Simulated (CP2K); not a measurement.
# InCl3 (SMILES [Cl][In]([Cl])[Cl]) at PM3

What is the energy change on altering one bond length of InCl3 at PM3? 

The calculation is run with CP2K 2026.2.

21 further runs of the same task are left out: 14 that didn't finish, 7 set aside as unsound or not needed.

## (1) The molecule

InCl3: 4 atoms, total charge 0, spin state singlet. As SMILES, `[Cl][In]([Cl])[Cl]`. Geometry: relaxed at PBE0-D4/def2-TZVP.

Bond lengths: Cl1–In2 2.293 Å, In2–Cl3 2.293 Å, In2–Cl4 2.293 Å. Angles: Cl1–In2–Cl3 120.0°, Cl1–In2–Cl4 120.0°, Cl3–In2–Cl4 120.0°.

## (2) The energy at PM3

qs.inp

```
&GLOBAL
 PROJECT qs
 RUN_TYPE ENERGY
 PRINT_LEVEL MEDIUM
&END GLOBAL

&FORCE_EVAL
 METHOD QUICKSTEP
 &DFT
  CHARGE 0
  MULTIPLICITY 1
  &QS
   METHOD PM3
   EPS_DEFAULT 1.0E-10
   &SE
    &COULOMB
     CUTOFF [angstrom] 50
     RC_RANGE [angstrom] 0
    &END COULOMB
    &EXCHANGE
     CUTOFF [angstrom] 50
     RC_RANGE [angstrom] 0
    &END EXCHANGE
   &END SE
  &END QS
  &POISSON
   PERIODIC NONE
   POISSON_SOLVER ANALYTIC
  &END POISSON
  &SCF
   SCF_GUESS ATOMIC
   EPS_SCF 1.0E-07
   MAX_SCF 80
   ADDED_MOS 4
   &DIAGONALIZATION
    ALGORITHM STANDARD
   &END DIAGONALIZATION
   &MIXING
    METHOD DIRECT_P_MIXING
    ALPHA 0.4
   &END MIXING
  &END SCF
  &PRINT
   &MOMENTS
    PERIODIC F
    REFERENCE COM
    MAX_MOMENT 1
   &END MOMENTS
   &MO ON
    ENERGIES T
    OCCUPATION_NUMBERS T
    NDIGITS 6
    &EACH
     QS_SCF 0
    &END EACH
    ADD_LAST NUMERIC
   &END MO
   &HIRSHFELD OFF
   &END HIRSHFELD
  &END PRINT
 &END DFT
 &SUBSYS
  &CELL
   ABC [angstrom] 9.8 11.4 11.8
   PERIODIC NONE
  &END CELL
  &COORD
   Cl    -0.202900     0.521500     2.213600
   In     0.014400    -0.014800    -0.005300
   Cl     1.015900    -1.985200    -0.615300
   Cl    -0.772000     1.418300    -1.613200
  &END COORD
  &TOPOLOGY
   &CENTER_COORDINATES
   &END CENTER_COORDINATES
  &END TOPOLOGY
 &END SUBSYS
&END FORCE_EVAL
```

On the command line:

```console
$ OMP_NUM_THREADS=1 cp2k.psmp -i qs.inp -o qs.out
```

The program printed:

```text
CP2K| version string:                                       CP2K version 2026.2
 CP2K| Input file name                                                    qs.inp

 GLOBAL| Basis set file name                                           BASIS_SET
 GLOBAL| Potential file name                                           POTENTIAL
 GLOBAL| Coordinate file name                                      __STD_INPUT__
 GLOBAL| Method name                                                        CP2K
 GLOBAL| Project name                                                         qs
 GLOBAL| Run type                                                         ENERGY
 GLOBAL| FFT library                                                       FFTW3
 GLOBAL| Diagonalization library                                       ScaLAPACK
 GLOBAL| Global print level                                               MEDIUM
 GLOBAL| Total number of message passing processes                             1
 GLOBAL| Number of threads for this process                                    1
 GLOBAL| CPU model name                                                  UNKNOWN

 CELL| Volume [angstrom^3]:                                          1318.296000
 CELL| Vector a [angstrom]:       9.800     0.000     0.000   |a| =     9.800000
 CELL| Vector b [angstrom]:       0.000    11.400     0.000   |b| =    11.400000
 CELL| Vector c [angstrom]:       0.000     0.000    11.800   |c| =    11.800000
 CELL| Angle (b,c), alpha [degree]:                                    90.000000
 CELL| Angle (a,c), beta  [degree]:                                    90.000000
 CELL| Angle (a,b), gamma [degree]:                                    90.000000
 CELL| Numerically orthorhombic:                                             YES
 CELL| Periodicity                                                          NONE

 GENERATE|  Preliminary Number of Bonds generated:                             0
 GENERATE|  Achieved consistency in connectivity generation.

                                   2008 - 2015

 SEMIEMPIRICAL|                             Coulomb Integral cutoff/taper values
 SEMIEMPIRICAL| Cutoff [a.u.]                                             94.486
 SEMIEMPIRICAL| Taper  [a.u.]                                             94.486
 SEMIEMPIRICAL| Range  [a.u.]                                              0.000

 SEMIEMPIRICAL|                            Exchange Integral cutoff/taper values
 SEMIEMPIRICAL| Cutoff [a.u.]                                             94.486
 SEMIEMPIRICAL| Taper  [a.u.]                                             94.486
 SEMIEMPIRICAL| Range  [a.u.]                                              0.000

 ATOMIC KIND INFORMATION

  1. Atomic kind: Cl                                    Number of atoms:       3

     Orbital Basis Set                                           Chlorine_STO-6G

       Number of orbital shell sets:                                           2
       Number of orbital shells:                                               2
       Number of primitive Cartesian functions:                               12
       Number of Cartesian basis functions:                                    4
       Number of spherical basis functions:                                    4
       Norm type:                                                              2

     AE Potential information for                                       Chlorine
       Gaussian exponent of the core charge distribution:               2.040608
       Electronic configuration (s p d ...):                       2   5   0   0

  2. Atomic kind: In                                    Number of atoms:       1

     Orbital Basis Set                                             Indium_STO-6G

       Number of orbital shell sets:                                           2
       Number of orbital shells:                                               2
       Number of primitive Cartesian functions:                               12
       Number of Cartesian basis functions:                                    4
       Number of spherical basis functions:                                    4
       Norm type:                                                              2

     AE Potential information for                                         Indium
       Gaussian exponent of the core charge distribution:               0.964506
       Electronic configuration (s p d ...):                       2   1   0   0

 MOLECULE KIND INFORMATION

 All atoms are their own molecule, skipping detailed information

 TOTAL NUMBERS AND MAXIMUM NUMBERS

  Total number of            - Atomic kinds:                                   2
                             - Atoms:                                          4
                             - Shell sets:                                     8
                             - Shells:                                         8
                             - Primitive Cartesian functions:                 48
                             - Cartesian basis functions:                     16
                             - Spherical basis functions:                     16

  Maximum angular momentum of the orbital basis functions:                     1

 MODULE QUICKSTEP: ATOMIC COORDINATES IN ANGSTROM

   Atom Kind Element         X             Y             Z       Z(eff)     Mass
      1    1 Cl   17      4.575150      6.504950      7.813400   7.0000  35.4530
      2    2 In   49      4.792450      5.968650      5.594500   3.0000 114.8180
      3    1 Cl   17      5.793950      3.998250      4.984500   7.0000  35.4530
      4    1 Cl   17      4.006050      7.401750      3.986600   7.0000  35.4530

 SCF PARAMETERS         Density guess:                                    ATOMIC
                        --------------------------------------------------------
                        max_scf:                                              80
                        max_scf_history:                                       0
                        max_diis:                                              4
                        --------------------------------------------------------
                        eps_scf:                                        1.00E-07
                        eps_scf_history:                                0.00E+00
                        eps_diis:                                       1.00E-01
                        eps_eigval:                                     1.00E-05
                        --------------------------------------------------------
                        level_shift [a.u.]:                             0.000000
                        added MOs                                         4    0
                        --------------------------------------------------------
                        Mixing method:                           DIRECT_P_MIXING
                        --------------------------------------------------------
                        No outer SCF

 PW_GRID| Information for grid number                                          1
 PW_GRID| Cutoff [a.u.]                                                      1.0
 PW_GRID| spherical cutoff:                                                   NO
 PW_GRID|   Bounds   1             -4       4                Points:           9
 PW_GRID|   Bounds   2             -4       4                Points:           9
 PW_GRID|   Bounds   3             -6       5                Points:          12
 PW_GRID| Volume element (a.u.^3)   9.153         Volume (a.u.^3)      8896.3025
 PW_GRID| Grid span                                                    FULLSPACE

 POISSON| Solver                                                        ANALYTIC
 POISSON| Periodicity                                                       NONE

 Extrapolation method: initial_guess

 Number of electrons:                                                         24
 Number of occupied orbitals:                                                 12
 Number of molecular orbitals:                                                16

 Number of orbital functions:                                                 16
 Number of independent orbital functions:                                     16

 SCF WAVEFUNCTION OPTIMIZATION

  Step     Update method      Time    Convergence         Total energy    Change
  ------------------------------------------------------------------------------
     1 P_Mix/Diag. 0.40E+00    0.0     0.51526069       -34.4476178532 -3.44E+01
     2 P_Mix/Diag. 0.40E+00    0.0     0.34250724       -35.3400109368 -8.92E-01
     3 P_Mix/Diag. 0.40E+00    0.0     0.22471158       -35.9452761232 -6.05E-01
     4 P_Mix/Diag. 0.40E+00    0.0     0.19612821       -36.3405462663 -3.95E-01
     5 P_Mix/Diag. 0.40E+00    0.0     0.16072769       -36.5923743195 -2.52E-01
     6 P_Mix/Diag. 0.40E+00    0.0     0.12455112       -36.7503484093 -1.58E-01
     7 P_Mix/Diag. 0.40E+00    0.0     0.09353482       -36.8485102060 -9.82E-02
     8 DIIS/Diag.  0.70E-02    0.0     0.13324152       -36.9091643822 -6.07E-02
     9 P_Mix/Diag. 0.40E+00    0.0     0.00394976       -37.0065988563 -9.74E-02
    10 DIIS/Diag.  0.15E-03    0.0     0.00320053       -37.0066025098 -3.65E-06
    11 DIIS/Diag.  0.34E-03    0.0     0.00169891       -37.0066103060 -7.80E-06
    12 DIIS/Diag.  0.11E-03    0.0     0.00099811       -37.0066116609 -1.35E-06
    13 DIIS/Diag.  0.38E-04    0.0     0.00059715       -37.0066118307 -1.70E-07
    14 DIIS/Diag.  0.36E-04    0.0     0.00030324       -37.0066118279  2.80E-09
    15 DIIS/Diag.  0.36E-05    0.0     0.00001389       -37.0066118489 -2.10E-08
    16 DIIS/Diag.  0.52E-06    0.0     0.00000298       -37.0066118490 -1.60E-10
    17 DIIS/Diag.  0.24E-06    0.0     0.00000058       -37.0066118491 -6.49E-12
    18 DIIS/Diag.  0.17E-06    0.0     0.00000124       -37.0066118491 -1.07E-13
    19 DIIS/Diag.  0.26E-07    0.0     0.00000010       -37.0066118491 -5.61E-13

  *** SCF run converged in    19 steps ***

  Core-core repulsion energy [eV]:                            856.75653061711000
  Core Hamiltonian energy [eV]:                             -1496.65848198707818
  Two-electron integral energy [eV]:                         -734.19833777029930
  Electronic energy [eV]:                                   -1863.75765087222794

  Total energy [eV]:                                        -1007.00112025511783

  Atomic reference energy [eV]:                              1003.84638469350716
  Heat of formation [kcal/mol]:                               -72.74993607948072

 MO| EIGENVALUES AND OCCUPATION NUMBERS
 MO|
 MO|  Index      Eigenvalue [a.u.]        Eigenvalue [eV]             Occupation
 MO|      1              -2.033964             -55.346979               2.000000
 MO|      2              -2.033912             -55.345562               2.000000
 MO|      3              -2.010734             -54.714841               2.000000
 MO|      4              -0.569537             -15.497887               2.000000
 MO|      5              -0.466061             -12.682165               2.000000
 MO|      6              -0.466057             -12.682069               2.000000
 MO|      7              -0.450159             -12.249449               2.000000
 MO|      8              -0.408119             -11.105472               2.000000
 MO|      9              -0.400705             -10.903727               2.000000
 MO|     10              -0.400693             -10.903402               2.000000
 MO|     11              -0.397818             -10.825180               2.000000
 MO|     12              -0.397818             -10.825174               2.000000
 MO|     13              -0.107895              -2.935981               0.000000
 MO|     14              -0.086555              -2.355271               0.000000
 MO|     15              -0.032043              -0.871932               0.000000
 MO|     16              -0.032022              -0.871373               0.000000
 MO| Sum:                                                              24.000000
 MO| E(Fermi):           -0.397818 a.u.        -10.825174 eV
 MO| Band gap:            0.289923 a.u.          7.889193 eV

 POPULATION ANALYSIS

  # Atom   Element   Kind        Atomic population                    Net charge
       1      Cl        1                 7.008718                     -0.008718
       3      Cl        1                 7.008604                     -0.008604
       4      Cl        1                 7.008589                     -0.008589
       2      In        2                 2.974089                      0.025911
 # Total charge                          24.000000                     -0.000000

 SE_DIPOLE| Dipole type                                             non-periodic
 SE_DIPOLE| Moment [a.u.]          -0.00042369      -0.00011586       0.00062761
 SE_DIPOLE| Moment [Debye]         -0.00107692      -0.00029449       0.00159523
 SE_DIPOLE| Derivative [a.u.]       0.00000000       0.00000000       0.00000000

 ENERGY| Total FORCE_EVAL ( QS ) energy [hartree]            -37.006611849051239

 MEMORY| Estimated peak process memory [MiB]                                 138

 -------------------------------------------------------------------------------
 ----                             MULTIGRID INFO                            ----
 -------------------------------------------------------------------------------
 total grid count     :           600              cutoff [a.u.]            1.00

 -------------------------------------------------------------------------------
 -                                                                             -
 -                                T I M I N G                                  -
 -                                                                             -
 -------------------------------------------------------------------------------
 SUBROUTINE                       CALLS  ASD         SELF TIME        TOTAL TIME
                                MAXIMUM       AVERAGE  MAXIMUM  AVERAGE  MAXIMUM
 CP2K                                 1  1.0    0.002    0.002    0.022    0.022
 qs_energies                          1  2.0    0.000    0.000    0.017    0.017
 scf_env_do_scf                       1  3.0    0.000    0.000    0.016    0.016
 scf_env_do_scf_inner_loop           19  4.0    0.000    0.000    0.016    0.016
 qs_scf_new_mos                      19  5.0    0.000    0.000    0.012    0.012
 calculate_dm_sparse                 19  6.0    0.000    0.000    0.008    0.008
 cp_dbcsr_plus_fm_fm_t               19  7.0    0.000    0.000    0.007    0.007
 dbcsr_multiply_generic              19  8.0    0.000    0.000    0.006    0.006
 qs_ks_update_qs_env                 19  5.0    0.000    0.000    0.003    0.003
 make_m2s                            38  9.0    0.000    0.000    0.003    0.003
 rebuild_ks_matrix                   19  6.0    0.000    0.000    0.003    0.003
 build_se_fock_matrix                19  7.0    0.000    0.000    0.003    0.003
 build_fock_matrix_coulomb           19  8.0    0.000    0.000    0.003    0.003
 qs_init_subsys                       1  2.0    0.000    0.000    0.002    0.002
 dbcsr_finalize                     336 10.2    0.001    0.001    0.002    0.002
 -------------------------------------------------------------------------------

 -------------------------------------------------------------------------------
```

It took 0.22 s on 1 thread of Arm Neoverse V2, shared host.

[end of part 1 of 2]
